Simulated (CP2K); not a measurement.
# InNH3 (SMILES [NH2][InH]): UPBE-D2/TZVP-MOLOPT-SCAN-GTH (core potential, ngrids 4)

Aim: the vertical ionisation energy of InNH3 at UPBE-D2/TZVP-MOLOPT-SCAN-GTH (core potential, ngrids 4), from 2 runs. 

Program for the calculation: CP2K 2026.2.

2 further runs of the same task are left out: 2 set aside as unsound or not needed.

## (1) Starting point

The species is InNH3 (5 atoms), meant as a doublet with charge 0. As SMILES, `[NH2][InH]`. Geometry: relaxed at PBE0-D4/def2-TZVP. This is one conformer, not always the lowest.

Bond lengths: N1–In2 2.036 Å, N1–H3 1.011 Å, N1–H4 1.009 Å, In2–H5 1.761 Å. Angles: N1–In2–H5 116.4°, In2–N1–H3 120.0°, In2–N1–H4 120.8°, H3–N1–H4 109.8°.

## (2) A single-point energy at UPBE-D2/TZVP-MOLOPT-SCAN-GTH (core potential, ngrids 4)

molecule.inp

```
&GLOBAL
 PROJECT molecule
 RUN_TYPE ENERGY
 PRINT_LEVEL MEDIUM
&END GLOBAL
&FORCE_EVAL
 METHOD QS
 &DFT
  BASIS_SET_FILE_NAME BASIS_MOLOPT_UZH
  POTENTIAL_FILE_NAME POTENTIAL_UZH
  CHARGE 0
  MULTIPLICITY 2
  UKS T
  &QS
   METHOD GAPW
   EPS_DEFAULT 1.0E-10
  &END QS
  &MGRID
   CUTOFF 320
   REL_CUTOFF 40
   NGRIDS 4
  &END MGRID
  &POISSON
   PERIODIC NONE
   POISSON_SOLVER MULTIPOLE
  &END POISSON
  # self-consistent field
  &SCF
   SCF_GUESS ATOMIC
   EPS_SCF 1.0E-05
   MAX_SCF 40
   &OT ON
    MINIMIZER DIIS
    PRECONDITIONER FULL_ALL
   &END OT
   &OUTER_SCF
    EPS_SCF 1.0E-05
    MAX_SCF 2
   &END OUTER_SCF
  &END SCF
  &XC
   &XC_FUNCTIONAL PBE
   &END XC_FUNCTIONAL
   &VDW_POTENTIAL
    POTENTIAL_TYPE PAIR_POTENTIAL
    &PAIR_POTENTIAL
     TYPE DFTD2
     REFERENCE_FUNCTIONAL PBE
     R_CUTOFF 15
    &END PAIR_POTENTIAL
   &END VDW_POTENTIAL
  &END XC
  # extra output
  &PRINT
   &MOMENTS
    PERIODIC F
    REFERENCE COM
    MAX_MOMENT 1
   &END MOMENTS
   &MO_CUBES
    NLUMO 2
    NHOMO -1
    WRITE_CUBE F
   &END MO_CUBES
   &HIRSHFELD OFF
   &END HIRSHFELD
  &END PRINT
 &END DFT
 # structure
 &SUBSYS
  # box in angstrom
  &CELL
   ABC [angstrom] 8.7 10.8 8.5
   PERIODIC NONE
  &END CELL
  &COORD
   N     -0.299400    -0.736500     0.264700
   In     0.846600     0.946400     0.296000
   H     -0.846800    -0.960800    -0.554700
   H      0.017600    -1.585600     0.707600
   H      0.331900     2.262600    -0.755100
  &END COORD
  &TOPOLOGY
   &CENTER_COORDINATES
   &END CENTER_COORDINATES
  &END TOPOLOGY
  &KIND N
   BASIS_SET TZVP-MOLOPT-SCAN-GTH-q5
   POTENTIAL GTH-PBE-q5
  &END KIND
  &KIND In
   BASIS_SET TZVP-MOLOPT-SCAN-GTH-q13
   POTENTIAL GTH-PBE-q13
  &END KIND
  &KIND H
   BASIS_SET TZVP-MOLOPT-SCAN-GTH-q1
   POTENTIAL GTH-PBE-q1
  &END KIND
 &END SUBSYS
&END FORCE_EVAL
```

Run with:

```sh
OMP_NUM_THREADS=1 cp2k.psmp molecule.inp > molecule.out
```

Log:

```text
CP2K| version string:                                       CP2K version 2026.2
 CP2K| Input file name                                              molecule.inp

 GLOBAL| Basis set file name                                    BASIS_MOLOPT_UZH
 GLOBAL| Potential file name                                       POTENTIAL_UZH
 GLOBAL| Coordinate file name                                      __STD_INPUT__
 GLOBAL| Method name                                                        CP2K
 GLOBAL| Project name                                                   molecule
 GLOBAL| Run type                                                         ENERGY
 GLOBAL| FFT library                                                       FFTW3
 GLOBAL| Diagonalization library                                       ScaLAPACK
 GLOBAL| Global print level                                               MEDIUM
 GLOBAL| Total number of message passing processes                             1
 GLOBAL| Number of threads for this process                                    1
 GLOBAL| CPU model name                                                  UNKNOWN

 CELL| Volume [angstrom^3]:                                           798.660000
 CELL| Vector a [angstrom]:       8.700     0.000     0.000   |a| =     8.700000
 CELL| Vector b [angstrom]:       0.000    10.800     0.000   |b| =    10.800000
 CELL| Vector c [angstrom]:       0.000     0.000     8.500   |c| =     8.500000
 CELL| Angle (b,c), alpha [degree]:                                    90.000000
 CELL| Angle (a,c), beta  [degree]:                                    90.000000
 CELL| Angle (a,b), gamma [degree]:                                    90.000000
 CELL| Numerically orthorhombic:                                             YES
 CELL| Periodicity                                                          NONE

 GENERATE|  Preliminary Number of Bonds generated:                             0
 GENERATE|  Achieved consistency in connectivity generation.

 PW_GRID| Information for grid number                                          1
 PW_GRID| Cutoff [a.u.]                                                     27.3
 PW_GRID| spherical cutoff:                                                   NO
 PW_GRID|   Bounds   1              0      49                Points:          50
 PW_GRID|   Bounds   2              0      49                Points:          50
 PW_GRID|   Bounds   3              0      49                Points:          50
 PW_GRID| Volume element (a.u.^3)  0.4312E-01     Volume (a.u.^3)      5389.6249
 PW_GRID| Grid span                                                    HALFSPACE

 DFT| Spin unrestricted (spin-polarized) Kohn-Sham calculation               UKS
 DFT| Multiplicity                                                             2
 DFT| Number of spin states                                                    2
 DFT| Charge                                                                   0
 DFT| Self-interaction correction (SIC)                                       NO
 DFT| Cutoffs: density                                              1.000000E-10
 DFT|          gradient                                             1.000000E-10
 DFT|          tau                                                  1.000000E-10
 DFT|          cutoff_smoothing_range                               0.000000E+00
 DFT| XC density smoothing                                                  NONE
 DFT| XC derivatives                                                          PW

 FUNCTIONAL| PBE:

 vdW POTENTIAL|                                                   Pair Potential
 vdW POTENTIAL|                   DFT-D2
 vdW POTENTIAL|                   Cutoff Radius [Bohr]:                    28.35
 vdW POTENTIAL|                   Scaling Factor:                         0.7500
 vdW POTENTIAL|                   Exp Prefactor for Damping:                20.0
 vdW PARAMETER|  Atom=N    C6[J*nm^6*mol^-1]=  1.2300         r(vdW)[A]=  1.3970
 vdW PARAMETER|  Atom=In   C6[J*nm^6*mol^-1]= 37.3200         r(vdW)[A]=  1.6720
 vdW PARAMETER|  Atom=H    C6[J*nm^6*mol^-1]=  0.1400         r(vdW)[A]=  1.0010

 QS| Method:                                                                GAPW
 QS| Density plane wave grid type                        NON-SPHERICAL FULLSPACE
 QS| Number of grid levels:                                                    4
 QS| Density cutoff [a.u.]:                                                160.0
 QS| Multi grid cutoff [a.u.]: 1) grid level                               160.0
 QS|                           2) grid level                                53.3
 QS|                           3) grid level                                17.8
 QS|                           4) grid level                                 5.9
 QS| Grid level progression factor:                                          3.0
 QS| Relative density cutoff [a.u.]:                                        20.0
 QS| Interaction thresholds: eps_pgf_orb:                                1.0E-05
 QS|                         eps_filter_matrix:                          0.0E+00
 QS|                         eps_core_charge:                            1.0E-12
 QS|                         eps_rho_gspace:                             1.0E-10
 QS|                         eps_rho_rspace:                             1.0E-10
 QS|                         eps_gvg_rspace:                             1.0E-05
 QS|                         eps_ppl:                                    1.0E-02
 QS|                         eps_ppnl:                                   1.0E-07
 QS| GAPW|      One center basis from orbital basis primitives
[... 202 lines left out ...]
  Step     Update method      Time    Convergence         Total energy    Change
[... 1 line left out ...]
  Decoupling Energy:                                               0.0027114578
[... 1 line left out ...]
  Decoupling Energy:                                               0.0011389476
[... 1 line left out ...]
  Decoupling Energy:                                               0.0002630028
[... 1 line left out ...]
  Decoupling Energy:                                               0.0005298852
[... 1 line left out ...]
  Decoupling Energy:                                               0.0003893649
[... 1 line left out ...]
  Decoupling Energy:                                               0.0004303271
[... 1 line left out ...]
  Decoupling Energy:                                               0.0004732094
[... 1 line left out ...]
  Decoupling Energy:                                               0.0004495205
[... 1 line left out ...]
  Decoupling Energy:                                               0.0004601206
[... 1 line left out ...]
  Decoupling Energy:                                               0.0004427686
[... 1 line left out ...]
  Decoupling Energy:                                               0.0004486902
[... 1 line left out ...]
  Decoupling Energy:                                               0.0004375417
[... 1 line left out ...]
  Decoupling Energy:                                               0.0004449907
[... 1 line left out ...]
  Decoupling Energy:                                               0.0004407141
[... 1 line left out ...]
  Decoupling Energy:                                               0.0004408208
[... 1 line left out ...]
  Decoupling Energy:                                               0.0004397720
[... 1 line left out ...]
  Decoupling Energy:                                               0.0004398857
[... 1 line left out ...]
  Decoupling Energy:                                               0.0004400269
[... 1 line left out ...]
  Decoupling Energy:                                               0.0004403921
[... 1 line left out ...]
  Decoupling Energy:                                               0.0004403328
[... 1 line left out ...]
  Decoupling Energy:                                               0.0004405161
    21 OT DIIS     0.15E+00    1.2     0.00001165       -67.9524434220 -9.43E-08
  Decoupling Energy:                                               0.0004404967
    22 OT DIIS     0.15E+00    1.3     0.00000672       -67.9524434814 -5.94E-08

  *** SCF run converged in    22 steps ***

  Electronic density on regular grids:        -20.8807870408        0.1192129592
  Core density on regular grids:               12.9999999987       -8.0000000013
  Hard and soft densities (Lebedev):          -21.8155851151      -21.6963720479
  Total Rho_soft + Rho1_hard - Rho1_soft      -21.0000001080
  Total charge density (r-space):              -8.0000001093
  Total Rho_soft + Rho0_soft (g-space):        -0.0000001359

  Overlap energy of the core charge distribution:               0.00000023004161
  Self energy of the core charge distribution:               -119.02868067689309
  Core Hamiltonian energy:                                     36.77649332898147
  Hartree energy:                                              30.78020369808245
  Exchange-correlation energy:                                -10.87158076438484
  Dispersion energy:                                           -0.00209077387157

  GAPW| Exc from hard and soft atomic rho1:                    -0.09583228910804
  GAPW| local Eh = 1 center integrals:                         -5.51095623426940

  Total energy:                                               -67.95244348142141

  outer SCF iter =    1 RMS gradient =   0.67E-05 energy =        -67.9524434814
  outer SCF loop converged in   1 iterations or   22 steps

  Integrated spin density:                                          0.9999985037
  Integrated absolute spin density:                                 1.0693708450
  Ideal and single determinant S**2 :                    0.750000       0.752718

 !-----------------------------------------------------------------------------!
                     Mulliken Population Analysis

 #  Atom  Element  Kind  Atomic population (alpha,beta) Net charge  Spin moment
       1     N        1         2.815642     2.766467    -0.582109     0.049176
       2     In       2         6.670819     5.923169     0.406012     0.747650
       3     H        3         0.445387     0.432461     0.122151     0.012926
       4     H        3         0.440280     0.441846     0.117874    -0.001567
       5     H        3         0.627872     0.436057    -0.063929     0.191815
 # Total charge and spin       11.000000    10.000000     0.000000     1.000000

 !-----------------------------------------------------------------------------!

 ELECTRIC/MAGNETIC MOMENTS
  Reference Point [Bohr]              9.54640321     10.97032447      8.60776451
  Charges
    Electronic=    -21.00000000    Core=    21.00000000    Total=     0.00000000
  Dipoles are based on the traditional operator.
  Dipole moment [Debye]
    X=  0.3628672E+00 Y= -0.7680701E+00 Z= -0.3089420E+00  Total=      0.9039079

  Eigenvalues of the occupied subspace spin            1
 ---------------------------------------------
      -0.75200661     -0.69140403     -0.68730135     -0.68552306
      -0.68494366     -0.67435366     -0.41341961     -0.37581178
      -0.28046780     -0.20878924     -0.16360137
 Fermi Energy [eV] :   -4.451820

  Eigenvalues of the occupied subspace spin            2
 ---------------------------------------------
      -0.74846912     -0.68691750     -0.68351759     -0.68266919
      -0.68037789     -0.67037563     -0.41141826     -0.36354742
      -0.26516553     -0.20452771
 Fermi Energy [eV] :   -5.565482

  Using OT eigensolver for additional unoccupied orbitals spin            1
  Lowest Eigenvalues of the unoccupied subspace spin            1
 -----------------------------------------------------
 OT| Eigensolver reached convergence in 291 iterations
      -0.06567159      0.00713457

  Using OT eigensolver for additional unoccupied orbitals spin            2
  Lowest Eigenvalues of the unoccupied subspace spin            2
 -----------------------------------------------------
 OT| Eigensolver reached convergence in 253 iterations
      -0.12262930     -0.05043102

 HOMO - LUMO gap [eV] :    2.664805
 HOMO - LUMO gap [eV] :    2.228569

 ENERGY| Total FORCE_EVAL ( QS ) energy [hartree]            -67.952443481421412

 MEMORY| Estimated peak process memory [MiB]                                 705

 -------------------------------------------------------------------------------
 ----                             MULTIGRID INFO                            ----
 -------------------------------------------------------------------------------
 count for grid        1:          24266          cutoff [a.u.]          160.00
 count for grid        2:          15048          cutoff [a.u.]           53.33
 count for grid        3:          10638          cutoff [a.u.]           17.78
 count for grid        4:           3693          cutoff [a.u.]            5.93
 total gridlevel count  :          53645

 -------------------------------------------------------------------------------
 -                                                                             -
 -                                T I M I N G                                  -
 -                                                                             -
 -------------------------------------------------------------------------------
 SUBROUTINE                       CALLS  ASD         SELF TIME        TOTAL TIME
                                MAXIMUM       AVERAGE  MAXIMUM  AVERAGE  MAXIMUM
 CP2K                                 1  1.0    0.014    0.014   30.975   30.975
 qs_energies                          1  2.0    0.000    0.000   30.657   30.657
 scf_env_do_scf                       1  3.0    0.000    0.000   28.122   28.122
 scf_env_do_scf_inner_loop           22  4.0    0.002    0.002   26.926   26.926
 qs_ks_update_qs_env                 23  5.0    0.000    0.000   23.926   23.926
 rebuild_ks_matrix                   22  6.0    0.000    0.000   23.925   23.925
 qs_ks_build_kohn_sham_matrix        22  7.0    0.003    0.003   23.925   23.925
 qs_vxc_create                       22  8.0    0.000    0.000   18.218   18.218
 xc_vxc_pw_create                    22  9.0    0.244    0.244   18.217   18.217
 fft_wrap_pw1pw2                    759 10.3    0.013    0.013   15.858   15.858
 fft_wrap_pw1pw2_160                489 11.8    0.103    0.103   15.292   15.292
 xc_rho_set_and_dset_create          22 10.0    0.254    0.254   11.095   11.095
 fft3d_s                            760 12.3    9.543    9.543    9.552    9.552
 xc_pw_derive                       264 11.0    0.003    0.003    8.999    8.999
 xc_functional_eval                 198 10.1    0.001    0.001    7.421    7.421
 -------------------------------------------------------------------------------

 -------------------------------------------------------------------------------
```

Run time: 32 s. Hardware: 1 thread of Arm Neoverse V1, shared host; peak memory 0.69 GiB.

(Part 1 of 2 ends here.)
